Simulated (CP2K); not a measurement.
# CH3ClF2Si (SMILES C[Si](F)(F)Cl): PM3, part 2 of 2

CP2K 2026.2. Earlier steps stand in the parts before.

### Step 3. The doublet cation

The input, qs.inp:

```
&GLOBAL
  PROJECT qs
  RUN_TYPE ENERGY
  PRINT_LEVEL MEDIUM
&END GLOBAL

&FORCE_EVAL
  METHOD Quickstep
  &DFT
    CHARGE 1
    MULTIPLICITY 2
    UKS T
    ! Quickstep
    &QS
      METHOD PM3
      EPS_DEFAULT 1.0E-10
      &SE
        &COULOMB
          CUTOFF [angstrom] 50
          RC_RANGE [angstrom] 0
        &END COULOMB
        &EXCHANGE
          CUTOFF [angstrom] 50
          RC_RANGE [angstrom] 0
        &END EXCHANGE
      &END SE
    &END QS
    ! isolated system
    &POISSON
      PERIODIC NONE
      POISSON_SOLVER ANALYTIC
    &END POISSON
    ! self-consistent field
    &SCF
      SCF_GUESS ATOMIC
      EPS_SCF 1.0E-07
      MAX_SCF 50
      &OT ON
        MINIMIZER DIIS
        PRECONDITIONER FULL_ALL
      &END OT
      &OUTER_SCF
        EPS_SCF 1.0E-07
        MAX_SCF 10
      &END OUTER_SCF
    &END SCF
    ! extra output
    &PRINT
      &MOMENTS
        PERIODIC F
        REFERENCE COM
        MAX_MOMENT 1
      &END MOMENTS
      &MO_CUBES
        NLUMO 1
        NHOMO -1
        WRITE_CUBE F
      &END MO_CUBES
      &HIRSHFELD OFF
      &END HIRSHFELD
    &END PRINT
  &END DFT
  &SUBSYS
    &CELL
      ABC [angstrom] 13.7 13.5 13.4
      PERIODIC NONE
    &END CELL
    &COORD
      C     -0.808500    -0.299000     0.512200
      Si     0.690600     0.151400    -0.439200
      F      1.987000    -0.472300     0.219100
      F      0.616200    -0.415600    -1.914200
      Cl     0.963100     2.158500    -0.560900
      H     -0.917100    -1.385400     0.549800
      H     -0.740200     0.080400     1.533400
      H     -1.698800     0.124800     0.044100
    &END COORD
    &TOPOLOGY
      &CENTER_COORDINATES
      &END CENTER_COORDINATES
    &END TOPOLOGY
  &END SUBSYS
&END FORCE_EVAL
```

On the command line:

```console
$ OMP_NUM_THREADS=1 cp2k.psmp -i qs.inp -o qs.out
```

What it wrote:

```text
CP2K| version string:                                       CP2K version 2026.2
 CP2K| Input file name                                                    qs.inp

 GLOBAL| Basis set file name                                           BASIS_SET
 GLOBAL| Potential file name                                           POTENTIAL
 GLOBAL| Coordinate file name                                      __STD_INPUT__
 GLOBAL| Method name                                                        CP2K
 GLOBAL| Project name                                                         qs
 GLOBAL| Run type                                                         ENERGY
 GLOBAL| FFT library                                                       FFTW3
 GLOBAL| Diagonalization library                                       ScaLAPACK
 GLOBAL| Global print level                                               MEDIUM
 GLOBAL| Total number of message passing processes                             1
 GLOBAL| Number of threads for this process                                    1
 GLOBAL| CPU model name                                                  UNKNOWN

 CELL| Volume [angstrom^3]:                                          2478.330000
 CELL| Vector a [angstrom]:      13.700     0.000     0.000   |a| =    13.700000
 CELL| Vector b [angstrom]:       0.000    13.500     0.000   |b| =    13.500000
 CELL| Vector c [angstrom]:       0.000     0.000    13.400   |c| =    13.400000
 CELL| Angle (b,c), alpha [degree]:                                    90.000000
 CELL| Angle (a,c), beta  [degree]:                                    90.000000
 CELL| Angle (a,b), gamma [degree]:                                    90.000000
 CELL| Numerically orthorhombic:                                             YES
 CELL| Periodicity                                                          NONE

 GENERATE|  Preliminary Number of Bonds generated:                             0
 GENERATE|  Achieved consistency in connectivity generation.

                                   2008 - 2015

 SEMIEMPIRICAL|                             Coulomb Integral cutoff/taper values
 SEMIEMPIRICAL| Cutoff [a.u.]                                             94.486
 SEMIEMPIRICAL| Taper  [a.u.]                                             94.486
 SEMIEMPIRICAL| Range  [a.u.]                                              0.000

 SEMIEMPIRICAL|                            Exchange Integral cutoff/taper values
 SEMIEMPIRICAL| Cutoff [a.u.]                                             94.486
 SEMIEMPIRICAL| Taper  [a.u.]                                             94.486
 SEMIEMPIRICAL| Range  [a.u.]                                              0.000

 ATOMIC KIND INFORMATION

  1. Atomic kind: C                                     Number of atoms:       1

     Orbital Basis Set                                             Carbon_STO-6G

       Number of orbital shell sets:                                           2
       Number of orbital shells:                                               2
       Number of primitive Cartesian functions:                               12
       Number of Cartesian basis functions:                                    4
       Number of spherical basis functions:                                    4
       Norm type:                                                              2

     AE Potential information for                                         Carbon
       Gaussian exponent of the core charge distribution:               3.373250
       Electronic configuration (s p d ...):                       2   2   0   0

  2. Atomic kind: Si                                    Number of atoms:       1

     Orbital Basis Set                                            Silicon_STO-6G

       Number of orbital shell sets:                                           2
       Number of orbital shells:                                               2
       Number of primitive Cartesian functions:                               12
       Number of Cartesian basis functions:                                    4
       Number of spherical basis functions:                                    4
       Norm type:                                                              2

     AE Potential information for                                        Silicon
       Gaussian exponent of the core charge distribution:               1.623245
       Electronic configuration (s p d ...):                       2   2   0   0

  3. Atomic kind: F                                     Number of atoms:       2

     Orbital Basis Set                                           Fluorine_STO-6G

       Number of orbital shell sets:                                           2
       Number of orbital shells:                                               2
       Number of primitive Cartesian functions:                               12
       Number of Cartesian basis functions:                                    4
       Number of spherical basis functions:                                    4
       Norm type:                                                              2

     AE Potential information for                                       Fluorine
       Gaussian exponent of the core charge distribution:               3.858025
       Electronic configuration (s p d ...):                       2   5   0   0

  4. Atomic kind: Cl                                    Number of atoms:       1

     Orbital Basis Set                                           Chlorine_STO-6G

       Number of orbital shell sets:                                           2
       Number of orbital shells:                                               2
       Number of primitive Cartesian functions:                               12
       Number of Cartesian basis functions:                                    4
       Number of spherical basis functions:                                    4
       Norm type:                                                              2

     AE Potential information for                                       Chlorine
       Gaussian exponent of the core charge distribution:               2.040608
       Electronic configuration (s p d ...):                       2   5   0   0

  5. Atomic kind: H                                     Number of atoms:       3

     Orbital Basis Set                                           Hydrogen_STO-6G

       Number of orbital shell sets:                                           1
       Number of orbital shells:                                               1
       Number of primitive Cartesian functions:                                6
       Number of Cartesian basis functions:                                    1
       Number of spherical basis functions:                                    1
       Norm type:                                                              2

     AE Potential information for                                       Hydrogen
       Gaussian exponent of the core charge distribution:              12.500000
       Electronic configuration (s p d ...):                       1   0   0   0

 MOLECULE KIND INFORMATION

 All atoms are their own molecule, skipping detailed information

 TOTAL NUMBERS AND MAXIMUM NUMBERS

  Total number of            - Atomic kinds:                                   5
                             - Atoms:                                          8
                             - Shell sets:                                    13
                             - Shells:                                        13
                             - Primitive Cartesian functions:                 78
                             - Cartesian basis functions:                     23
                             - Spherical basis functions:                     23

  Maximum angular momentum of the orbital basis functions:                     1

 MODULE QUICKSTEP: ATOMIC COORDINATES IN ANGSTROM

   Atom Kind Element         X             Y             Z       Z(eff)     Mass
      1    1 C     6      5.897400      6.064450      7.402600   4.0000  12.0107
      2    2 Si   14      7.396500      6.514850      6.451200   4.0000  28.0855
      3    3 F     9      8.692900      5.891150      7.109500   7.0000  18.9984
[... 4 lines of this table left out ...]
      8    5 H     1      5.007100      6.488250      6.934500   1.0000   1.0079

 SCF PARAMETERS         Density guess:                                    ATOMIC
                        --------------------------------------------------------
                        max_scf:                                              50
                        max_scf_history:                                       0
                        max_diis:                                              4
                        --------------------------------------------------------
                        eps_scf:                                        1.00E-07
                        eps_scf_history:                                0.00E+00
                        eps_diis:                                       0.00E+00
                        eps_eigval:                                     1.00E-05
                        --------------------------------------------------------
                        level_shift [a.u.]:                             0.000000
                        --------------------------------------------------------
                        Outer loop SCF in use
                        No variables optimised in outer loop
                        eps_scf                                         1.00E-07
                        max_scf                                               10
                        No outer loop optimization
                        step_size                                       5.00E-01

 PW_GRID| Information for grid number                                          1
 PW_GRID| Cutoff [a.u.]                                                      1.0
 PW_GRID| spherical cutoff:                                                   NO
 PW_GRID|   Bounds   1             -6       5                Points:          12
 PW_GRID|   Bounds   2             -6       5                Points:          12
 PW_GRID|   Bounds   3             -6       5                Points:          12
 PW_GRID| Volume element (a.u.^3)   9.679         Volume (a.u.^3)     16724.6000
 PW_GRID| Grid span                                                    FULLSPACE

 POISSON| Solver                                                        ANALYTIC
 POISSON| Periodicity                                                       NONE

 Extrapolation method: initial_guess

 Spin 1

 Number of electrons:                                                         16
 Number of occupied orbitals:                                                 16
 Number of molecular orbitals:                                                16

 Spin 2

 Number of electrons:                                                         15
 Number of occupied orbitals:                                                 15
 Number of molecular orbitals:                                                15

 Number of orbital functions:                                                 23
 Number of independent orbital functions:                                     23

 SCF WAVEFUNCTION OPTIMIZATION

  ----------------------------------- OT ---------------------------------------
  Minimizer      : DIIS                : direct inversion
                                         in the iterative subspace
                                         using   7 DIIS vectors
                                         safer DIIS on
  Preconditioner : FULL_ALL            : diagonalization, state selective
  Precond_solver : DEFAULT
  stepsize       :    0.15000000                  energy_gap     :    0.08000000
  eps_taylor     :   0.10000E-15                  max_taylor     :             4
  ----------------------------------- OT ---------------------------------------

  Step     Update method      Time    Convergence         Total energy    Change
  ------------------------------------------------------------------------------
     1 OT DIIS     0.15E+00    0.0     0.14590953       -48.4461883505 -4.84E+01
     2 OT DIIS     0.15E+00    0.0     0.10092186       -50.4763959661 -2.03E+00
     3 OT DIIS     0.15E+00    0.0     0.08891714       -51.3530931686 -8.77E-01
[... 46 lines of this table left out ...]
    50 OT DIIS     0.15E+00    0.0     0.00009697       -52.5652429587 -7.86E-06

  Leaving inner SCF loop after reaching    50 steps.

  Core-core repulsion energy [eV]:                           2078.52790516764617
  Core Hamiltonian energy [eV]:                             -2352.45429177395135
  Two-electron integral energy [eV]:                        -2312.89323410984434
  Electronic energy [eV]:                                   -3508.90090882887307

  Total energy [eV]:                                        -1430.37300366122736

  Atomic reference energy [eV]:                              1430.25159622332512
  Heat of formation [kcal/mol]:                                -2.79972225071293

  outer SCF iter =    1 RMS gradient =   0.97E-04 energy =        -52.5652429587

  ----------------------------------- OT ---------------------------------------
  Minimizer      : DIIS                : direct inversion
                                         in the iterative subspace
                                         using   7 DIIS vectors
                                         safer DIIS on
  Preconditioner : FULL_ALL            : diagonalization, state selective
  Precond_solver : DEFAULT
  stepsize       :    0.15000000                  energy_gap     :    0.08000000
  eps_taylor     :   0.10000E-15                  max_taylor     :             4
  ----------------------------------- OT ---------------------------------------

  Step     Update method      Time    Convergence         Total energy    Change
  ------------------------------------------------------------------------------
     1 OT DIIS     0.15E+00    0.0     0.00036705       -52.5652484875 -5.53E-06
     2 OT DIIS     0.15E+00    0.0     0.00029805       -52.5652615337 -1.30E-05
     3 OT DIIS     0.15E+00    0.0     0.00007312       -52.5652871635 -2.56E-05
[... 19 lines of this table left out ...]
    23 OT DIIS     0.15E+00    0.0     0.00000008       -52.5652916967 -1.51E-11

  *** SCF run converged in    23 steps ***

  Core-core repulsion energy [eV]:                           2078.52790516764617
  Core Hamiltonian energy [eV]:                             -2352.45520717668614
  Two-electron integral energy [eV]:                        -2312.89405576529043
  Electronic energy [eV]:                                   -3508.90223505933136

  Total energy [eV]:                                        -1430.37432989168519

  Atomic reference energy [eV]:                              1430.25159622332512
  Heat of formation [kcal/mol]:                                -2.83030585404484

  outer SCF iter =    2 RMS gradient =   0.81E-07 energy =        -52.5652916967
  outer SCF loop converged in   2 iterations or   73 steps

 POPULATION ANALYSIS

 # Atom  Element  Kind  Atomic population (alpha,beta)   Net charge  Spin moment
      1     C        1           2.307622     2.016364    -0.323986     0.291258
      2     Si       2           1.370344     1.437749     1.191907    -0.067405
      3     F        3           3.638995     3.629651    -0.268646     0.009344
[... 4 lines of this table left out ...]
      8     H        5           0.444982     0.459576     0.095442    -0.014594
 # Total charge and spin        16.000000    15.000000     1.000000

 SE_DIPOLE| Dipole type                                             non-periodic
 SE_DIPOLE| Moment [a.u.]           0.84841266      -0.99807024      -0.57144016
 SE_DIPOLE| Moment [Debye]          2.15644968      -2.53684126      -1.45245588
 SE_DIPOLE| Derivative [a.u.]       0.00000000       0.00000000       0.00000000

 *** WARNING in qs_scf_post_se.F:140 :: Printing of MO cube files not ***
 *** implemented for Semi-Empirical method.                           ***

 ENERGY| Total FORCE_EVAL ( QS ) energy [hartree]            -52.565291696734178

 MEMORY| Estimated peak process memory [MiB]                                 139

 -------------------------------------------------------------------------------
 ----                             MULTIGRID INFO                            ----
 -------------------------------------------------------------------------------
 total grid count     :          2970              cutoff [a.u.]            1.00

 -------------------------------------------------------------------------------
 -                                                                             -
 -                                T I M I N G                                  -
 -                                                                             -
 -------------------------------------------------------------------------------
 SUBROUTINE                       CALLS  ASD         SELF TIME        TOTAL TIME
                                MAXIMUM       AVERAGE  MAXIMUM  AVERAGE  MAXIMUM
 CP2K                                 1  1.0    0.002    0.002    0.811    0.811
 qs_energies                          1  2.0    0.000    0.000    0.804    0.804
 scf_env_do_scf                       1  3.0    0.000    0.000    0.801    0.801
 scf_env_do_scf_inner_loop           73  4.0    0.004    0.004    0.787    0.787
 qs_scf_new_mos                      73  5.0    0.000    0.000    0.722    0.722
 qs_scf_loop_do_ot                   73  6.0    0.000    0.000    0.721    0.721
 ot_scf_mini                         73  7.0    0.001    0.001    0.688    0.688
 dbcsr_multiply_generic            3093 10.3    0.040    0.040    0.623    0.623
 ot_mini                             73  8.0    0.000    0.000    0.485    0.485
 qs_ot_get_derivative               146  9.0    0.000    0.000    0.375    0.375
 make_m2s                          6186 11.3    0.019    0.019    0.268    0.268
 qs_ot_get_derivative_diag           98 10.0    0.001    0.001    0.204    0.204
 multiply_cannon                   3093 11.3    0.103    0.103    0.168    0.168
 make_images                       6186 12.3    0.051    0.051    0.144    0.144
 qs_ot_get_p                        150  7.9    0.000    0.000    0.143    0.143
 -------------------------------------------------------------------------------

 -------------------------------------------------------------------------------
```

Run time: 1 s. Hardware: 1 thread of Arm Neoverse V2, shared host.

### Step 4. Outcome

This closing draws on all 2 parts.

At PM3:

| quantity | value |
| --- | --- |
| singlet CH3ClF2Si: total energy | -52.94888 Eh |
| singlet CH3ClF2Si: dipole moment | 2.60 D |
| singlet CH3ClF2Si: heat of formation | -243.5 kcal/mol |
| doublet cation: total energy | -52.56529 Eh |
| doublet cation: heat of formation | -2.8 kcal/mol |
| vertical ionisation energy (to the doublet cation) | 10.438 eV |

In words: The vertical ionisation energy comes to 10.44 eV (241 kcal/mol).
